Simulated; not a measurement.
# Ga3BO3: one candidate of a structure search, part 2 of 3

The task: take a trial cell of Ga3BO3 to zero force and stress.

DFT PBE, scalar-relativistic, plane waves, PAW. The steps go on from the part before.

## 4. Coarse relaxation

The input, input.yaml:

```yaml
crystal:
  lattice:
    - [4.53373744, 0.0, 0.0]
    - [0.0, 4.53373744, 0.0]
    - [0.0, 0.0, 4.53373744]
  atoms:
    - { symbol: Ga, position: [0.5, 0.0, 0.0] }
    - { symbol: Ga, position: [0.0, 0.5, 0.0] }
    - { symbol: Ga, position: [0.0, 0.0, 0.5] }
    - { symbol: B, position: [0.0, 0.0, 0.0] }
    - { symbol: O, position: [0.0, 0.5, 0.5] }
    - { symbol: O, position: [0.5, 0.0, 0.5] }
    - { symbol: O, position: [0.5, 0.5, 0.0] }
basis:
  ecutwfc: 420
kpoints:
  mp_grid: { grid: [4, 4, 4] }
hamiltonian:
  xc: pbe
scf:
  occupations: { method: gaussian, width: 0.1 }
  lower_state_search: "off"
output:
  forces: true
  stress: true
  eigenvalues: true
relax:
  adjacent_minimum: "off"
  f_tol: 0.04
  max_steps: 70
  cell: { stress_tol: 0.4 }
```

Run with:

```console
$ dft run input.yaml --threads 1 --pin off --max-ram 2048MiB --backend cpu --events-out ev --progress --plain --runs-dir out
```

Output:

```text
Warning: RAYON_NUM_THREADS=1 ignored (pool sized by the plan → 1); use --threads N
Engine: dft, aarch64-unknown-linux-gnu
Pseudopotentials: kind: paw
Pseudopotential: Ga, paw, valence charge 13, recommended cutoff 420 eV (normal), Ga.paw
Pseudopotential: B, paw, valence charge 3, recommended cutoff 420 eV (normal), B.paw
Pseudopotential: O, paw, valence charge 6, recommended cutoff 420 eV (normal), O.paw
Functional definition: PBE
  parameter kappa = 0.804
  parameter beta = 0.06672455060314922
  exchange = pbe_x(kappa = kappa, mu = beta*pi^2/3)
  correlation = pbe_c(beta = beta)
Crystal: 7 atoms, lattice volume = 93.190 Å³
Basis set: ecut = 420 eV, 1839 PW (Γ), exchange–correlation on 64×64×64 points (8 copies of the dense FFT grid, shifted against one another)
Bands: 37, of which v1, the nominal top of the filled ones, is band 30 counted from 1 (29 counted from 0)
Symmetry: 48 space group operations
Space group: Pm-3m (ITA 221), of the structure as read, at distance tolerance 4.5e-5 Å
k-points: 10 of 64
Non-local potential: Ga, projectors of the file, l = 0: 2, l = 1: 2, l = 2: 3, l = 3: 1
Non-local potential: B, projectors of the file, l = 0: 2, l = 1: 2, l = 2: 1
Non-local potential: O, projectors of the file, l = 0: 2, l = 1: 2, l = 2: 1
PAW form: soft (Blöchl's): semilocal exchange-correlation on the pseudo side does not see the compensation charge
PAW one-centre angular grid: Ga, 590 points (default); XC on 64 Gauss nodes
PAW one-centre angular grid: B, 110 points (default); XC on 64 Gauss nodes
PAW one-centre angular grid: O, 110 points (default); XC on 64 Gauss nodes
Initial density: superposition of atomic densities (neutral atoms: chi_scale 0, normalization atom), corrected by the library's trained network
Initial wavefunctions: pseudopotential atomic-orbital guess
Functional: x = pbe(κ = 0.804, μ = 0.2195149727645171), c = pbe(β = 0.06672455060314922)
SCF iter   1: F=—  HF=-13202.031408 eV  |F-HF|=—  |Δ(HF+E_count)|=         —  Δρ=9.24e-3  dr2=4.19e-2  ethr=1.77e-3  ⟨swp⟩=5.7  Hψ=1344  notcnv=0  defer=6
preconditioner: auto → LDOS  [metal: Δε(μ)=0.095 eV  Ē_g=14.734 eV  σ=0.100 eV  W_gap=0.43  n_scr=26 (ndim 8)  ℏωp=29.8 eV  f_vac=0.041  D(μ)=6.87/eV (n_scr^D=80)  β→1.0]
SCF iter   2: F=—  HF=-13202.022669 eV  |F-HF|=—  |Δ(HF+E_count)|=   8.74e-3  Δρ=4.89e-3  dr2=2.26e-2  ethr=6.98e-5  ⟨swp⟩=2.0  Hψ=685  notcnv=0  defer=8
SCF iter   3: F=—  HF=-13202.020880 eV  |F-HF|=—  |Δ(HF+E_count)|=   1.79e-3  Δρ=1.93e-3  dr2=6.62e-3  ethr=3.77e-5  ⟨swp⟩=1.0  Hψ=354  notcnv=0  defer=8
SCF iter   4: F=—  HF=-13202.020120 eV  |F-HF|=—  |Δ(HF+E_count)|=   7.60e-4  Δρ=6.25e-4  dr2=4.52e-4  ethr=1.10e-5  ⟨swp⟩=2.3  Hψ=496  notcnv=0  defer=8
SCF iter   5: F=—  HF=-13202.019998 eV  |F-HF|=—  |Δ(HF+E_count)|=   1.23e-4  Δρ=2.28e-4  dr2=3.05e-5  ethr=7.53e-7  ⟨swp⟩=2.0  Hψ=604  notcnv=0  defer=8
SCF iter   6: F=—  HF=-13202.019781 eV  |F-HF|=—  |Δ(HF+E_count)|=   2.17e-4  Δρ=3.98e-5  dr2=1.02e-6  ethr=5.09e-8  ⟨swp⟩=2.5  Hψ=687  notcnv=0  defer=8
SCF iter   7: F=-13202.019782 eV  HF=-13202.019782 eV  |F-HF|=1.17e-8  |Δ(HF+E_count)|=   1.07e-6  Δρ=8.17e-6  dr2=5.52e-8  ethr=1.67e-10  ⟨swp⟩=7.9  Hψ=1787  notcnv=0
SCF 1 converged in 7 iterations: F = -13202.019782 eV  dr2 = 5.52e-8
relax step   1: F+E_penalty+E_count = -13202.01978197 eV  Δ(F+E_penalty+E_count) = +0.000e0 eV  max|allowed force component| = 1.950e-29 eV/Å  Δτ_max = 0.0000 Å  P = -17.983 GPa  Ω = 93.190 Å³  (7 SCF iters, dr2 threshold 1.00e-7 eV, accepted)
Crystal: 7 atoms, lattice volume = 80.831 Å³
Basis set: ecut = 420 eV, 1575 PW (Γ), exchange–correlation on 64×64×64 points (8 copies of the dense FFT grid, shifted against one another)
Initial density: handed on by an earlier stage of this run
Initial wavefunctions: those handed on with the density
iter 1 solved again at ethr=1.73e-3 eV; its pass at ethr=3.10e-3 eV (dr2=1.04e0 eV) is discarded
SCF iter   1: F=—  HF=-13203.227541 eV  |F-HF|=—  |Δ(HF+E_count)|=         —  Δρ=2.41e-2  dr2=1.05e0  ethr=1.73e-3  ⟨swp⟩=1.3  Hψ=1828  notcnv=0
preconditioner: auto → LDOS  [metal: Δε(μ)=0.031 eV  Ē_g=15.593 eV  σ=0.100 eV  W_gap=0.17  n_scr=26 (ndim 8)  ℏωp=32.0 eV  f_vac=0.023  D(μ)=7.80/eV (n_scr^D=92)  β→1.0]
SCF iter   2: F=—  HF=-13203.109829 eV  |F-HF|=—  |Δ(HF+E_count)|=   1.18e-1  Δρ=1.78e-2  dr2=3.56e-1  ethr=1.73e-3  ⟨swp⟩=3.0  Hψ=636  notcnv=0
SCF iter   3: F=—  HF=-13203.102133 eV  |F-HF|=—  |Δ(HF+E_count)|=   7.70e-3  Δρ=1.22e-2  dr2=1.70e-1  ethr=5.93e-4  ⟨swp⟩=2.0  Hψ=729  notcnv=0  defer=5
SCF iter   4: F=—  HF=-13203.056052 eV  |F-HF|=—  |Δ(HF+E_count)|=   4.61e-2  Δρ=5.33e-3  dr2=3.55e-2  ethr=2.83e-4  ⟨swp⟩=2.0  Hψ=729  notcnv=0  defer=13
SCF iter   5: F=—  HF=-13203.045679 eV  |F-HF|=—  |Δ(HF+E_count)|=   1.04e-2  Δρ=1.87e-3  dr2=3.42e-3  ethr=5.91e-5  ⟨swp⟩=2.0  Hψ=661  notcnv=0  defer=14
SCF iter   6: F=—  HF=-13203.045299 eV  |F-HF|=—  |Δ(HF+E_count)|=   3.80e-4  Δρ=2.96e-4  dr2=6.39e-5  ethr=5.69e-6  ⟨swp⟩=1.9  Hψ=450  notcnv=0  defer=14
SCF iter   7: F=—  HF=-13203.045301 eV  |F-HF|=—  |Δ(HF+E_count)|=   1.35e-6  Δρ=5.90e-5  dr2=2.44e-6  ethr=1.07e-7  ⟨swp⟩=2.0  Hψ=517  notcnv=0  defer=14
SCF iter   8: F=-13203.045300 eV  HF=-13203.045300 eV  |F-HF|=8.86e-8  |Δ(HF+E_count)|=   2.33e-7  Δρ=9.34e-6  dr2=9.26e-8  ethr=1.17e-9  ⟨swp⟩=9.5  Hψ=1696  notcnv=0
SCF 2 converged in 8 iterations: F = -13203.045300 eV  dr2 = 9.26e-8
relax step   2: F+E_penalty+E_count = -13203.04530018 eV  Δ(F+E_penalty+E_count) = -1.026e0 eV  max|allowed force component| = 6.414e-30 eV/Å  Δτ_max = 0.0000 Å  P = -6.099 GPa  Ω = 80.831 Å³  energy of the carried Pulay correction = +3.654e-2 eV  (8 SCF iters, dr2 threshold 7.00e-7 eV, accepted)
Crystal: 7 atoms, lattice volume = 75.692 Å³
Basis set: ecut = 420 eV, 1419 PW (Γ), exchange–correlation on 64×64×64 points (8 copies of the dense FFT grid, shifted against one another)
iter 1 solved again at ethr=2.87e-4 eV; its pass at ethr=3.10e-3 eV (dr2=1.72e-1 eV) is discarded
SCF iter   1: F=—  HF=-13203.171465 eV  |F-HF|=—  |Δ(HF+E_count)|=         —  Δρ=1.03e-2  dr2=1.74e-1  ethr=2.87e-4  ⟨swp⟩=1.0  Hψ=1804  notcnv=0
preconditioner: auto → LDOS  [metal: Δε(μ)=0.086 eV  Ē_g=16.071 eV  σ=0.100 eV  W_gap=0.41  n_scr=26 (ndim 8)  ℏωp=33.1 eV  f_vac=0.022  D(μ)=4.95/eV (n_scr^D=56)  β→1.0]
SCF iter   2: F=—  HF=-13203.141789 eV  |F-HF|=—  |Δ(HF+E_count)|=   2.97e-2  Δρ=8.57e-3  dr2=7.16e-2  ethr=2.87e-4  ⟨swp⟩=2.9  Hψ=706  notcnv=0
SCF iter   3: F=—  HF=-13203.138701 eV  |F-HF|=—  |Δ(HF+E_count)|=   3.09e-3  Δρ=5.42e-3  dr2=3.03e-2  ethr=1.19e-4  ⟨swp⟩=2.0  Hψ=710  notcnv=0
SCF iter   4: F=—  HF=-13203.129517 eV  |F-HF|=—  |Δ(HF+E_count)|=   9.18e-3  Δρ=2.59e-3  dr2=8.10e-3  ethr=5.05e-5  ⟨swp⟩=2.0  Hψ=681  notcnv=0
SCF iter   5: F=—  HF=-13203.126784 eV  |F-HF|=—  |Δ(HF+E_count)|=   2.73e-3  Δρ=5.92e-4  dr2=4.17e-4  ethr=1.35e-5  ⟨swp⟩=2.0  Hψ=631  notcnv=0
SCF iter   6: F=—  HF=-13203.126826 eV  |F-HF|=—  |Δ(HF+E_count)|=   4.23e-5  Δρ=1.46e-4  dr2=1.10e-5  ethr=6.95e-7  ⟨swp⟩=1.8  Hψ=443  notcnv=0
SCF iter   7: F=—  HF=-13203.126828 eV  |F-HF|=—  |Δ(HF+E_count)|=   1.84e-6  Δρ=3.86e-5  dr2=9.06e-7  ethr=1.83e-8  ⟨swp⟩=2.0  Hψ=526  notcnv=0  defer=1
SCF iter   8: F=-13203.126828 eV  HF=-13203.126828 eV  |F-HF|=1.09e-8  |Δ(HF+E_count)|=   9.58e-8  Δρ=4.65e-6  dr2=1.59e-8  ethr=1.17e-9  ⟨swp⟩=7.3  Hψ=1595  notcnv=0
SCF 3 converged in 8 iterations: F = -13203.126828 eV  dr2 = 1.59e-8
relax step   3: F+E_penalty+E_count = -13203.12682782 eV  Δ(F+E_penalty+E_count) = -8.153e-2 eV  max|allowed force component| = 1.620e-29 eV/Å  Δτ_max = 0.0000 Å  P = +2.823 GPa  Ω = 75.692 Å³  energy of the carried Pulay correction = +5.332e-2 eV  (8 SCF iters, dr2 threshold 7.00e-7 eV, accepted)
Crystal: 7 atoms, lattice volume = 77.145 Å³
Basis set: ecut = 420 eV, 1503 PW (Γ), exchange–correlation on 64×64×64 points (8 copies of the dense FFT grid, shifted against one another)
iter 1 solved again at ethr=2.30e-5 eV; its pass at ethr=3.10e-3 eV (dr2=1.38e-2 eV) is discarded
SCF iter   1: F=—  HF=-13203.137773 eV  |F-HF|=—  |Δ(HF+E_count)|=         —  Δρ=2.84e-3  dr2=1.41e-2  ethr=2.30e-5  ⟨swp⟩=1.3  Hψ=1657  notcnv=0
preconditioner: auto → LDOS  [metal: Δε(μ)=0.105 eV  Ē_g=16.036 eV  σ=0.100 eV  W_gap=0.48  n_scr=26 (ndim 8)  ℏωp=32.7 eV  f_vac=0.035  D(μ)=3.90/eV (n_scr^D=32)  β→1.0]
SCF iter   2: F=—  HF=-13203.135035 eV  |F-HF|=—  |Δ(HF+E_count)|=   2.74e-3  Δρ=2.37e-3  dr2=5.27e-3  ethr=2.30e-5  ⟨swp⟩=3.0  Hψ=678  notcnv=0
SCF iter   3: F=—  HF=-13203.134790 eV  |F-HF|=—  |Δ(HF+E_count)|=   2.45e-4  Δρ=1.48e-3  dr2=2.08e-3  ethr=8.78e-6  ⟨swp⟩=2.3  Hψ=662  notcnv=0
SCF iter   4: F=—  HF=-13203.133995 eV  |F-HF|=—  |Δ(HF+E_count)|=   7.95e-4  Δρ=6.29e-4  dr2=4.25e-4  ethr=3.47e-6  ⟨swp⟩=2.1  Hψ=598  notcnv=0
SCF iter   5: F=—  HF=-13203.133888 eV  |F-HF|=—  |Δ(HF+E_count)|=   1.07e-4  Δρ=1.29e-4  dr2=1.61e-5  ethr=7.09e-7  ⟨swp⟩=2.1  Hψ=608  notcnv=0
SCF iter   6: F=-13203.133888 eV  HF=-13203.133888 eV  |F-HF|=1.37e-7  |Δ(HF+E_count)|=   3.34e-7  Δρ=2.44e-5  dr2=3.81e-7  ethr=1.17e-9  ⟨swp⟩=5.5  Hψ=1841  notcnv=0
SCF 4 converged in 6 iterations: F = -13203.133888 eV  dr2 = 3.81e-7
relax step   4: F+E_penalty+E_count = -13203.13388789 eV  Δ(F+E_penalty+E_count) = -7.060e-3 eV  max|allowed force component| = 6.294e-30 eV/Å  Δτ_max = 0.0000 Å  P = -0.147 GPa  Ω = 77.145 Å³  energy of the carried Pulay correction = +4.848e-2 eV  (6 SCF iters, dr2 threshold 7.00e-7 eV, accepted)
Basis set: ecut = 420 eV, 1503 PW (Γ), exchange–correlation on 60×60×60 points (8 copies of the dense FFT grid, shifted against one another)
Initial wavefunctions: pseudopotential atomic-orbital guess (no wavefunctions were taken with the density)
iter 1 solved again at ethr=1.37e-7 eV; its pass at ethr=3.10e-3 eV (dr2=8.22e-5 eV) is discarded
SCF iter   1: F=—  HF=-13203.111126 eV  |F-HF|=—  |Δ(HF+E_count)|=         —  Δρ=7.98e-4  dr2=8.11e-5  ethr=1.37e-7  ⟨swp⟩=3.6  Hψ=2429  notcnv=0
preconditioner: auto → LDOS  [metal: Δε(μ)=0.076 eV  Ē_g=16.042 eV  σ=0.100 eV  W_gap=0.37  n_scr=26 (ndim 8)  ℏωp=32.7 eV  f_vac=0.027  D(μ)=4.04/eV (n_scr^D=32)  β→1.0]
SCF iter   2: F=—  HF=-13203.111272 eV  |F-HF|=—  |Δ(HF+E_count)|=   1.46e-4  Δρ=3.52e-4  dr2=5.95e-5  ethr=1.35e-7  ⟨swp⟩=2.0  Hψ=677  notcnv=0
SCF iter   3: F=—  HF=-13203.110879 eV  |F-HF|=—  |Δ(HF+E_count)|=   3.93e-4  Δρ=1.17e-4  dr2=5.73e-6  ethr=9.92e-8  ⟨swp⟩=2.0  Hψ=640  notcnv=0
SCF iter   4: F=—  HF=-13203.110865 eV  |F-HF|=—  |Δ(HF+E_count)|=   1.37e-5  Δρ=3.21e-5  dr2=9.20e-7  ethr=9.54e-9  ⟨swp⟩=2.1  Hψ=661  notcnv=0
SCF iter   5: F=—  HF=-13203.110865 eV  |F-HF|=—  |Δ(HF+E_count)|=   3.46e-8  Δρ=1.84e-5  dr2=3.70e-7  ethr=1.53e-9  ⟨swp⟩=1.0  Hψ=370  notcnv=0
SCF iter   6: F=—  HF=-13203.110865 eV  |F-HF|=—  |Δ(HF+E_count)|=   5.80e-8  Δρ=4.80e-6  dr2=3.14e-8  ethr=6.17e-10  ⟨swp⟩=2.0  Hψ=412  notcnv=0
SCF iter   7: F=-13203.110865 eV  HF=-13203.110865 eV  |F-HF|=1.69e-9  |Δ(HF+E_count)|=   4.97e-9  Δρ=1.31e-6  dr2=2.10e-9  ethr=7.47e-12  ⟨swp⟩=4.5  Hψ=1489  notcnv=0
SCF 5 converged in 7 iterations: F = -13203.110865 eV  dr2 = 2.10e-9
relax step   5: F+E_penalty+E_count = -13203.11086499 eV  Δ(F+E_penalty+E_count) = +2.302e-2 eV  max|allowed force component| = 9.692e-30 eV/Å  Δτ_max = 0.0000 Å  P = -0.590 GPa  Ω = 77.145 Å³  stress off target by 5.90e-1 GPa  SCF on the basis re-selected at this cell (its energy is not comparable with the rows above)  (7 SCF iters)
basis re-selected at this cell: Δ(F+E_penalty+E_count) = +2.302e-2 eV, ΔP = -0.442 GPa vs the last step (what re-selecting the basis moved, of the pressure what is left beyond the Pulay correction that the steps carried, after the strain that the cell walked since its last selection, with what the two solves' SCF thresholds leave and, on support functions, any second-order correction that the steps lacked; it is no measure of the basis error at this ecutwfc). The dense FFT grid was sized anew with the basis: this SCF ran on 30×30×30 points, the steps before it on 32×32×32, so part of this shift can come from that change (see relax.cell in the input reference). This SCF's stress stands 5.90e-1 GPa from its target on what of the cell is left free (relax.cell.stress_tol is 4.00e-1 GPa) and its largest allowed force component is 9.69e-30 eV/Å (relax.f_tol is 4.00e-2 eV/Å): not within both, so this SCF does not close the relaxation
Crystal: 7 atoms, lattice volume = 76.841 Å³
iter 1 solved again at ethr=1.02e-6 eV; its pass at ethr=3.10e-3 eV (dr2=6.15e-4 eV) is discarded
SCF iter   1: F=—  HF=-13203.113044 eV  |F-HF|=—  |Δ(HF+E_count)|=         —  Δρ=5.90e-4  dr2=6.01e-4  ethr=1.02e-6  ⟨swp⟩=2.0  Hψ=1558  notcnv=0
preconditioner: auto → LDOS  [metal: Δε(μ)=0.068 eV  Ē_g=16.062 eV  σ=0.100 eV  W_gap=0.34  n_scr=26 (ndim 8)  ℏωp=32.8 eV  f_vac=0.027  D(μ)=4.07/eV (n_scr^D=32)  β→1.0]
SCF iter   2: F=—  HF=-13203.112581 eV  |F-HF|=—  |Δ(HF+E_count)|=   4.63e-4  Δρ=5.04e-4  dr2=2.36e-4  ethr=1.00e-6  ⟨swp⟩=2.9  Hψ=674  notcnv=0
SCF iter   3: F=—  HF=-13203.112571 eV  |F-HF|=—  |Δ(HF+E_count)|=   9.68e-6  Δρ=3.31e-4  dr2=1.03e-4  ethr=3.93e-7  ⟨swp⟩=2.1  Hψ=627  notcnv=0
SCF iter   4: F=—  HF=-13203.112531 eV  |F-HF|=—  |Δ(HF+E_count)|=   4.08e-5  Δρ=1.32e-4  dr2=2.14e-5  ethr=1.72e-7  ⟨swp⟩=2.0  Hψ=591  notcnv=0
SCF iter   5: F=—  HF=-13203.112525 eV  |F-HF|=—  |Δ(HF+E_count)|=   5.64e-6  Δρ=2.74e-5  dr2=7.55e-7  ethr=3.56e-8  ⟨swp⟩=2.0  Hψ=609  notcnv=0
SCF iter   6: F=-13203.112525 eV  HF=-13203.112525 eV  |F-HF|=3.89e-9  |Δ(HF+E_count)|=   1.48e-8  Δρ=5.21e-6  dr2=1.56e-8  ethr=1.17e-9  ⟨swp⟩=5.3  Hψ=1400  notcnv=0
SCF 6 converged in 6 iterations: F = -13203.112525 eV  dr2 = 1.56e-8
relax step   6: F+E_penalty+E_count = -13203.11252496 eV  Δ(F+E_penalty+E_count) = -1.660e-3 eV  max|allowed force component| = 5.672e-29 eV/Å  Δτ_max = 0.0000 Å  P = +0.016 GPa  Ω = 76.841 Å³  energy of the carried Pulay correction = +1.113e-3 eV  (6 SCF iters, dr2 threshold 7.00e-7 eV, accepted)
iter 1 solved again at ethr=1.18e-8 eV; its pass at ethr=3.10e-3 eV (dr2=7.07e-6 eV) is discarded
SCF iter   1: F=—  HF=-13203.111563 eV  |F-HF|=—  |Δ(HF+E_count)|=         —  Δρ=3.77e-5  dr2=1.71e-7  ethr=1.18e-8  ⟨swp⟩=4.5  Hψ=2584  notcnv=0
preconditioner: auto → LDOS  [metal: Δε(μ)=0.073 eV  Ē_g=16.062 eV  σ=0.100 eV  W_gap=0.36  n_scr=26 (ndim 8)  ℏωp=32.8 eV  f_vac=0.027  D(μ)=4.04/eV (n_scr^D=32)  β→1.0]
SCF iter   2: F=—  HF=-13203.111209 eV  |F-HF|=—  |Δ(HF+E_count)|=   3.53e-4  Δρ=1.58e-5  dr2=8.43e-8  ethr=2.86e-10  ⟨swp⟩=2.3  Hψ=686  notcnv=0
SCF iter   3: F=—  HF=-13203.111209 eV  |F-HF|=—  |Δ(HF+E_count)|=   4.23e-8  Δρ=4.09e-6  dr2=8.11e-9  ethr=1.40e-10  ⟨swp⟩=2.0  Hψ=646  notcnv=0
SCF iter   4: F=-13203.111209 eV  HF=-13203.111209 eV  |F-HF|=4.69e-10  |Δ(HF+E_count)|=   9.03e-9  Δρ=1.08e-6  dr2=8.72e-10  ethr=7.47e-12  ⟨swp⟩=6.8  Hψ=1542  notcnv=0
SCF 7 converged in 4 iterations: F = -13203.111209 eV  dr2 = 8.72e-10
relax step   7: F+E_penalty+E_count = -13203.11120928 eV  Δ(F+E_penalty+E_count) = +1.316e-3 eV  max|allowed force component| = 6.777e-29 eV/Å  Δτ_max = 0.0000 Å  P = +0.001 GPa  Ω = 76.841 Å³  stress off target by 5.88e-4 GPa  SCF on the basis re-selected at this cell (its energy is not comparable with the rows above)  (4 SCF iters)
basis re-selected at this cell: Δ(F+E_penalty+E_count) = +1.316e-3 eV, ΔP = -0.015 GPa vs the last step (what re-selecting the basis moved, of the pressure what is left beyond the Pulay correction that the steps carried, after the strain that the cell walked since its last selection, with what the two solves' SCF thresholds leave and, on support functions, any second-order correction that the steps lacked; it is no measure of the basis error at this ecutwfc). This SCF's stress stands 5.88e-4 GPa from its target on what of the cell is left free (relax.cell.stress_tol is 4.00e-1 GPa) and its largest allowed force component is 6.78e-29 eV/Å (relax.f_tol is 4.00e-2 eV/Å): within both
SCF converged after 4 iterations
Free energy (F): -13203.111209 eV
Harris-Foulkes:  -13203.111209 eV  (|F-HF|=4.69e-10)
Internal energy: -13203.091023 eV  (E = F + TS)
E sigma→0 (E₀):  -13203.101116 eV
Entropy (-TS):   -0.020186 eV (-2.884 meV/atom)
Fermi energy:    8.771058 eV
--- Per-component energies (eV) ---
  E_band       = -75.823641
  E_kinetic    = 916.110014
  E_local      = -6282.459069  (includes V_loc(G=0)·N_el)
  E_nonlocal   = 1445.382941
  E_hartree    = 2852.618763
  E_xc         = -455.544492
  E_vxc        = -488.697632  (∫ρ·V_xc dr)
  E_paw        = -6535.254946  (= ΣΔE_a)
  E_vpaw       = -1371.404326  (= ΣTr[D̂ρ^β])
  E_aug_tail   = 0.006866  (compensation charges beyond the density's cutoff)
  E_ewald      = -5143.951099
  E_smearing   = -0.020186  (= −TS)
  E_closure    = -0.000000  (closes the sum)
  Σ components = -13203.111209   (vs F -13203.111209, Δ=0.00e0)
--- Forces (eV/Å), atoms counted from 1 ---
  atom   1  Ga    -0.00000000     0.00000000    -0.00000000
  atom   2  Ga     0.00000000    -0.00000000     0.00000000
  atom   3  Ga    -0.00000000     0.00000000    -0.00000000
  atom   4  B     -0.00000000     0.00000000     0.00000000
  atom   5  O     -0.00000000    -0.00000000     0.00000000
  atom   6  O     -0.00000000     0.00000000    -0.00000000
  atom   7  O     -0.00000000    -0.00000000    -0.00000000
  max |Σ_I F_I| component: 2.32e-28 eV/Å
--- Stress (GPa, compression-positive) ---
        0.000588      -0.000000       0.000000
       -0.000000       0.000588      -0.000000
        0.000000      -0.000000       0.000588
  P = ⅓ Tr σ = 0.0006 GPa (0.006 kbar)
--- Band table (eV; the first three rows and the last of 10) ---
  k-point 0: bands = ["-9.4317", "-8.5070", "-8.5070", "-5.7762", "-5.3471", "-5.3471", "-5.3471", "-5.1591", "-5.1591", "-5.0696", "-5.0696", "-5.0696", "-5.0084", "-4.9887", "-4.9887", "-4.9887", "-4.3442", "-4.3442", "1.1443", "3.0076", "3.0076", "3.0076", "5.3721", "5.3721", "5.3721", "7.9116", "7.9116", "7.9116", "8.8401", "8.8401", "8.8401", "9.0161", "9.0161", "14.3362", "18.1540", "18.1540", "18.1540"]
  k-point 1: bands = ["-9.2371", "-8.5767", "-8.3867", "-5.6839", "-5.3413", "-5.3066", "-5.3066", "-5.2181", "-5.1652", "-5.0798", "-5.0798", "-5.0750", "-5.0626", "-5.0485", "-5.0485", "-4.9887", "-4.5863", "-4.4733", "0.3190", "3.3753", "3.3753", "4.0464", "4.6677", "5.1752", "5.1752", "7.2967", "7.8178", "7.8178", "7.9338", "8.5303", "8.5303", "10.6695", "11.0112", "15.5087", "18.2481", "18.2481", "18.4943"]
  k-point 2: bands = ["-8.8593", "-8.8192", "-8.2534", "-5.5751", "-5.3353", "-5.2444", "-5.2064", "-5.2035", "-5.2035", "-5.1858", "-5.1858", "-5.1169", "-5.0806", "-5.0749", "-5.0749", "-4.9887", "-4.8980", "-4.5810", "-0.1489", "4.0432", "4.0432", "4.2092", "4.6317", "4.6317", "4.7603", "7.0115", "7.3313", "7.8981", "7.8981", "8.1109", "8.1109", "12.5144", "13.3467", "16.0008", "18.1977", "18.2710", "18.3398"]
  k-point 9: bands = ["-8.2489", "-8.2489", "-8.2489", "-5.4335", "-5.4335", "-5.4335", "-5.3472", "-5.3472", "-5.3472", "-5.2228", "-5.2228", "-5.2228", "-5.2226", "-5.0443", "-5.0443", "-5.0286", "-5.0286", "-5.0286", "0.7643", "1.0852", "1.0852", "1.0852", "5.6580", "7.3329", "7.3329", "7.3329", "8.5839", "8.5839", "9.9963", "9.9963", "9.9963", "13.3183", "13.3183", "13.3183", "17.5029", "17.5029", "19.2220"]
--- Relaxed structure (5 steps of the walk, 5 accepted, 2 SCFs on fresh bases) ---
  F+E_penalty+E_count = -13203.11120928 eV   max|allowed force component| = 6.777e-29 eV/Å   (the final SCF, on the basis selected at the relaxed cell)
  cell:  # Å, volume = 76.8415 Å³
    - [4.251398950921049, -2.3592641818743636e-33, -2.0703746902162785e-33]
    - [-2.3592641818743636e-33, 4.251398950921049, 1.2839532962581572e-34]
    - [-2.0703746902162785e-33, 1.2839532962581572e-34, 4.251398950921049]
  atoms:
    - { symbol: Ga, position: [0.5000000000000001, 4.741067194768504e-38, 2.3705335972987237e-38] }
    - { symbol: Ga, position: [1.1852668000263702e-38, 0.5000000000000001, 2.3705335972976546e-38] }
    - { symbol: Ga, position: [1.185266800043476e-38, 1.0272312253867975e-37, 0.5000000000000001] }
    - { symbol: B, position: [2.331024704262457e-37, -7.901778654592651e-39, -3.160711462848942e-38] }
    - { symbol: O, position: [-2.9236581030053804e-37, 0.5000000000000001, 0.5000000000000001] }
    - { symbol: O, position: [0.5000000000000001, -1.7383913045094085e-37, 0.5000000000000001] }
    - { symbol: O, position: [0.5000000000000001, 0.5000000000000001, -3.160711463496884e-38] }
```

Wall time 29 s (1 thread of Arm Neoverse N1, shared host); peak memory 0.36 GiB.

Step by step:

```
step  E - E(step 1) (eV/cell)  largest force component (eV/Å)  pressure (GPa)  volume (Å³)
   1                   0.0000                          0.0000          -17.98        93.19
   2                  -1.0255                          0.0000           -6.10        80.83
   3                  -1.1070                          0.0000            2.82        75.69
   4                  -1.1141                          0.0000           -0.15        77.15
   5                  -1.0911                          0.0000           -0.59        77.15
   6                  -1.0927                          0.0000            0.02        76.84
   7                  -1.0914                          0.0000            0.00        76.84
```

Step 1 is the start. Steps 5, 7 each repeat the geometry before them on a plane-wave basis chosen anew, so the energy can jump there without any move.

|  | before | after | change |
| --- | --- | --- | --- |
| a (Å) | 4.534 | 4.251 | -6.2 % |
| b (Å) | 4.534 | 4.251 | -6.2 % |
| c (Å) | 4.534 | 4.251 | -6.2 % |
| volume (Å³/atom) | 13.31 | 10.98 | -17.5 % |
| shortest distance (Å) | 2.267 | 2.126 | -6.2 % |
| space group (0.01 Å) | Pm-3m | Pm-3m | same |

The run keeps the 48 symmetry operations of the start, so it could not have lowered the symmetry.

(Part 2 of 3 ends here.)
